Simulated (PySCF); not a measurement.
**FCI/STO-6G run of GeHF (SMILES [F][GeH])**

What is the vertical singlet–triplet gap of GeHF at FCI/STO-6G? Input form: a Python script.

The results are computed with PySCF 2.14.0.

4 further runs of the same task are left out: 4 set aside as unsound or not needed.

### 1 The molecule

GeHF: 3 atoms, total charge 0, spin state singlet. As SMILES, `[F][GeH]`. The shape is that of a PBE0-D4/def2-TZVP optimisation.

Bond lengths: F1–Ge2 1.757 Å, Ge2–H3 1.609 Å. Angles: F1–Ge2–H3 94.2°.

### 2 The energy at FCI/STO-6G

The input, run.py:

```python
from pyscf import gto, scf, mcscf
from pyscf import fci

molecule = gto.M(
    atom='''
F      1.270085     1.913537     0.887604
Ge    -1.243251     0.368875    -0.634192
H     -0.047621    -2.405054    -0.278546
''',
    verbose=3,
    unit='bohr',
    basis='sto-6g',
    max_memory=1860,
)

hf = scf.RHF(molecule)
hf.conv_tol = 1e-10
hf.kernel()
if not hf.converged:
    hf = hf.newton().run(hf.mo_coeff, hf.mo_occ)

cas = mcscf.CASCI(hf, hf.mo_coeff.shape[-1] - 10, (molecule.nelec[0] - 10, molecule.nelec[1] - 10))  # full CI above the frozen core
cas.fcisolver = fci.direct_spin0.FCI(molecule)  # even spin states alone
cas.kernel()
print('<S^2> = %.4f' % cas.fcisolver.spin_square(cas.ci, cas.ncas, cas.nelecas)[0])
etot = cas.e_tot
print('Final energy', etot)
```

The run is started by

```bash
OMP_NUM_THREADS=1 python run.py
```

Output:

```text
converged SCF energy = -2163.76179236041
CASCI E = -2163.84051736181  E(CI) = -150.858326648095  S^2 = 0.0000000
<S^2> = 0.0000
Final energy -2163.8405173618135
```

Wall time 5.7 s (1 thread of Arm Neoverse N1, shared host); peak memory 0.15 GiB.

### 3 The triplet, same level

The input, run.py:

```python
from pyscf import gto, scf, mcscf

mol = gto.Mole()
mol.atom = '''
F      1.270085     1.913537     0.887604
Ge    -1.243251     0.368875    -0.634192
H     -0.047621    -2.405054    -0.278546
'''
mol.unit = 'bohr'
mol.verbose = 4
mol.max_memory = 1860
mol.basis = 'sto-6g'
mol.spin = 2
mol.charge = 0
mol.build()

mf = scf.ROHF(mol)
mf.conv_tol = 1e-10
mf.kernel()
if not mf.converged:
    mf = mf.newton().run(mf.mo_coeff, mf.mo_occ)

cas = mcscf.CASCI(mf, mf.mo_coeff.shape[-1] - 10, (mol.nelec[0] - 10, mol.nelec[1] - 10))  # full CI above the frozen core
cas.fix_spin_(ss=2.0)
cas.kernel()
etot = cas.e_tot
print(f'total energy: {etot:.8f} hartree')
```

The run is started by

```bash
OMP_NUM_THREADS=1 python run.py
```

Output:

```text
PySCF version 2.14.0

[INPUT] num. atoms = 3
[INPUT] num. electrons = 42
[INPUT] charge = 0
[INPUT] spin (= nelec alpha-beta = 2S) = 2
[INPUT] symmetry False subgroup None
[INPUT] Mole.unit = bohr
[INPUT] Symbol           X                Y                Z      unit          X                Y                Z       unit  Magmom
[INPUT]  1 F      0.672100037931   1.012600172652   0.469699809121 AA    1.270085000000   1.913537000000   0.887604000000 Bohr   0.0
[INPUT]  2 Ge    -0.657900096654   0.195200243678  -0.335599953748 AA   -1.243251000000   0.368875000000  -0.634192000000 Bohr   0.0
[INPUT]  3 H     -0.025199947961  -1.272699767832  -0.147400195393 AA   -0.047621000000  -2.405054000000  -0.278546000000 Bohr   0.0

nuclear repulsion = 99.2126421525035
number of shells = 12
number of NR pGTOs = 144
number of NR cGTOs = 24
basis = sto-6g
ecp = {}

******** <class 'pyscf.scf.rohf.ROHF'> ********
method = ROHF
initial guess = minao
damping factor = 0
level_shift factor = 0
DIIS = <class 'pyscf.scf.diis.CDIIS'>
diis_start_cycle = 1
diis_space = 8
diis_damp = 0
SCF conv_tol = 1e-10
SCF conv_tol_grad = None
SCF max_cycles = 50
direct_scf = True
direct_scf_tol = 1e-13
num. doubly occ = 20  num. singly occ = 2
Set gradient conv threshold to 1e-05
init E= -2161.22850419914
  HOMO = -0.247501508046757  LUMO = -0.0428417574979271  gap/eV = 5.56908
cycle= 1 E= -2163.6288617591  delta_E= -2.4  |g|= 0.34  |ddm|= 1.58
  HOMO = 0.055757706300367  LUMO = 0.425708301476954  gap/eV = 10.06687
cycle= 2 E= -2163.68993586509  delta_E= -0.0611  |g|= 0.123  |ddm|= 0.661
  HOMO = 0.0515380929206768  LUMO = 0.426146927532584  gap/eV = 10.19363
cycle= 3 E= -2163.70468232307  delta_E= -0.0147  |g|= 0.0569  |ddm|= 0.28
  HOMO = 0.0427479721384826  LUMO = 0.427908055934619  gap/eV = 10.48074
cycle= 4 E= -2163.70763673395  delta_E= -0.00295  |g|= 0.0234  |ddm|= 0.0971
  HOMO = 0.0445079196011882  LUMO = 0.431769326286993  gap/eV = 10.53792
cycle= 5 E= -2163.70876057976  delta_E= -0.00112  |g|= 0.00617  |ddm|= 0.103
  HOMO = 0.0439515450264856  LUMO = 0.431709513795631  gap/eV = 10.55143
cycle= 6 E= -2163.7087982575  delta_E= -3.77e-05  |g|= 0.00169  |ddm|= 0.0136
  HOMO = 0.0441695469929595  LUMO = 0.431913955823779  gap/eV = 10.55106
cycle= 7 E= -2163.70880259334  delta_E= -4.34e-06  |g|= 0.000557  |ddm|= 0.00544
  HOMO = 0.0440913759317403  LUMO = 0.431899458469543  gap/eV = 10.55280
cycle= 8 E= -2163.70880296665  delta_E= -3.73e-07  |g|= 8.39e-05  |ddm|= 0.00181
  HOMO = 0.0441014703641498  LUMO = 0.431903716083006  gap/eV = 10.55264
cycle= 9 E= -2163.70880297779  delta_E= -1.11e-08  |g|= 1.51e-05  |ddm|= 0.000351
  HOMO = 0.0441004726028293  LUMO = 0.431902169488025  gap/eV = 10.55262
cycle= 10 E= -2163.7088029783  delta_E= -5.1e-10  |g|= 3.77e-06  |ddm|= 6.82e-05
  HOMO = 0.0441004736439971  LUMO = 0.431902302037244  gap/eV = 10.55263
cycle= 11 E= -2163.70880297834  delta_E= -3.96e-11  |g|= 1.1e-06  |ddm|= 1.59e-05
  HOMO = 0.0441004872330939  LUMO = 0.431902276512143  gap/eV = 10.55262
Extra cycle  E= -2163.70880297835  delta_E= -4.09e-12  |g|= 5.38e-07  |ddm|= 3.19e-06
converged SCF energy = -2163.70880297835

******** <class 'pyscf.mcscf.casci.CASCI'> ********
CAS (12e+10e, 14o), ncore = 10, nvir = 0
natorb = False
canonicalization = True
sorting_mo_energy = False
******** <class 'pyscf.fci.addons.SpinPenaltyFCISolver'> ********
max. cycles = 200
conv_tol = 1e-08
davidson only = True
linear dependence = 1e-12
level shift = 0.001
max iter space = 12
nroots = 1
pspace_size = 400
spin = None
Density matrix diagonal elements [1.99748557 1.99836565 1.99879492 1.99990696 1.99994313 1.99747875
 1.97568069 1.96145195 1.98792909 1.95121244 1.03010581 1.01156226
 0.04700712 0.04307564]
CASCI converged
CASCI E = -2163.77156577662  E(CI) = -150.804103301776  S^2 = 2.0000000
total energy: -2163.77156578 hartree
```

It took 7.5 s on 1 thread of Arm Neoverse N1, shared host; peak memory 0.14 GiB.

### 4 What came out

At FCI/STO-6G, 10 core orbitals frozen:

| quantity | value |
| --- | --- |
| singlet: total energy | -2163.84052 Eh |
| singlet: dipole moment (Hartree–Fock density) | 0.78 D |
| singlet: HOMO energy (Hartree–Fock orbitals) | -6.50 eV |
| singlet: LUMO energy (Hartree–Fock orbitals) | 4.79 eV |
| singlet: HOMO–LUMO gap (Hartree–Fock orbitals) | 11.29 eV |
| singlet: correlation energy (10 core orbitals frozen) | -78.7 mEh |
| triplet: total energy | -2163.77157 Eh |
| triplet: dipole moment (Hartree–Fock density) | 2.30 D |
| triplet: correlation energy (10 core orbitals frozen) | -62.8 mEh |
| vertical energy of the triplet above the singlet | 1.876 eV |

In words: At this shape the triplet lies 1.88 eV (181 kJ/mol) above the singlet. In a minimal basis such a difference can be off by several eV, whatever the method. Mulliken charges (singlet) of the mean-field density run from -0.33 on F1 to +0.53 on Ge2; they depend strongly on the basis.
